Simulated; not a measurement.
# CsCuTe2: what a guessed cell relaxes into

Where does this trial cell of CsCuTe2 go when cell and atoms are let free?

Program: an electronic-structure code. Level of theory: DFT PBE, scalar-relativistic, plane waves, PAW. These are calculated values, not measurements.

1 further run of the same task is left out (it didn't finish).

### 1 The system as given

It takes space group P4/mmm (No. 123, tetragonal). The conventional cell has a = 4.578 Å, b = 4.578 Å, c = 6.473 Å, α = 90.00°, β = 90.00°, γ = 90.00°. Cs (site symmetry 4/mmm) has 6 Te at 3.24 Å as nearest neighbours. Cu (site symmetry 4/mmm) is surrounded by 6 Te at 3.24 Å. Around Te (site symmetry 4/mmm) lie 2 Cu at 3.24 Å and 4 Cs at 3.24 Å. Around Te (site symmetry 4/mmm) lie 2 Cs at 3.24 Å and 4 Cu at 3.24 Å.

Coordinates:

```xyz
4
Lattice="4.5785 0.0000 0.0000 0.0000 4.5785 0.0000 0.0000 0.0000 6.4726" Properties=species:S:1:pos:R:3 pbc="T T T"
Cs    2.2892    2.2892    3.2363
Cu    0.0000    0.0000    0.0000
Te    0.0000    0.0000    3.2363
Te    2.2892    2.2892    0.0000
```

The cell is invented: species swapped into a database cell of SrCaS2 (P4/mmm, No. 123), with Cu on the Sr sites, Cs on the Ca sites and Te on the S sites. Lengths come from tabulated atomic sizes and are only a guess.

### 2 A first look at the guess

The input, input.yaml:

```yaml
crystal:
  lattice:
    - [4.57847053, 0.0, 0.0]
    - [0.0, 4.57847053, 0.0]
    - [0.0, 0.0, 6.47259709]
  atoms:
    - { symbol: Cs, position: [0.5, 0.5, 0.5] }
    - { symbol: Cu, position: [0.0, 0.0, 0.0] }
    - { symbol: Te, position: [0.0, 0.0, 0.5] }
    - { symbol: Te, position: [0.5, 0.5, 0.0] }
basis:
  ecutwfc: 420
kpoints:
  mp_grid: { grid: [4, 4, 4] }
hamiltonian:
  xc: pbe
scf:
  occupations: { method: gaussian, width: 0.1 }
  lower_state_search: "off"
output:
  forces: true
  stress: true
  eigenvalues: true
```

Run with:

```sh
> dft run input.yaml --threads 1 --pin off --max-ram 2048MiB --backend cpu --events-out ev --progress --plain --runs-dir out
```

The program printed (excerpt; [...] marks lines left out):

```text
[...]
SCF converged after 8 iterations
Free energy (F): -26253.997113 eV
[...]
E sigma→0 (E₀):  -26253.987523 eV
Entropy (-TS):   -0.019179 eV (-4.795 meV/atom)
Fermi energy:    6.838651 eV
[...]
--- Forces (eV/Å), atoms counted from 1 ---
  atom   1  Cs     0.00000000    -0.00000000     0.00000000
  atom   2  Cu    -0.00000000    -0.00000000     0.00000000
  atom   3  Te     0.00000000     0.00000000     0.00000000
  atom   4  Te     0.00000000    -0.00000000     0.00000000
[...]
--- Stress (GPa, compression-positive) ---
        1.988979       0.000000       0.000000
        0.000000       1.988979       0.000000
        0.000000       0.000000       1.274961
  P = ⅓ Tr σ = 1.7510 GPa (17.510 kbar)
--- Band table (eV; the first three rows and the last of 18) ---
[...]
```

Run time: 6.4 s. Hardware: 1 thread of Arm Neoverse V1, shared host; peak memory 0.41 GiB.

The probe gives pressure 1.8 GPa, largest force 0.00 eV/Å, gap on this mesh none (metal). The relaxation goes to the converged mesh at once.

(Part 1 of 3 ends here.)
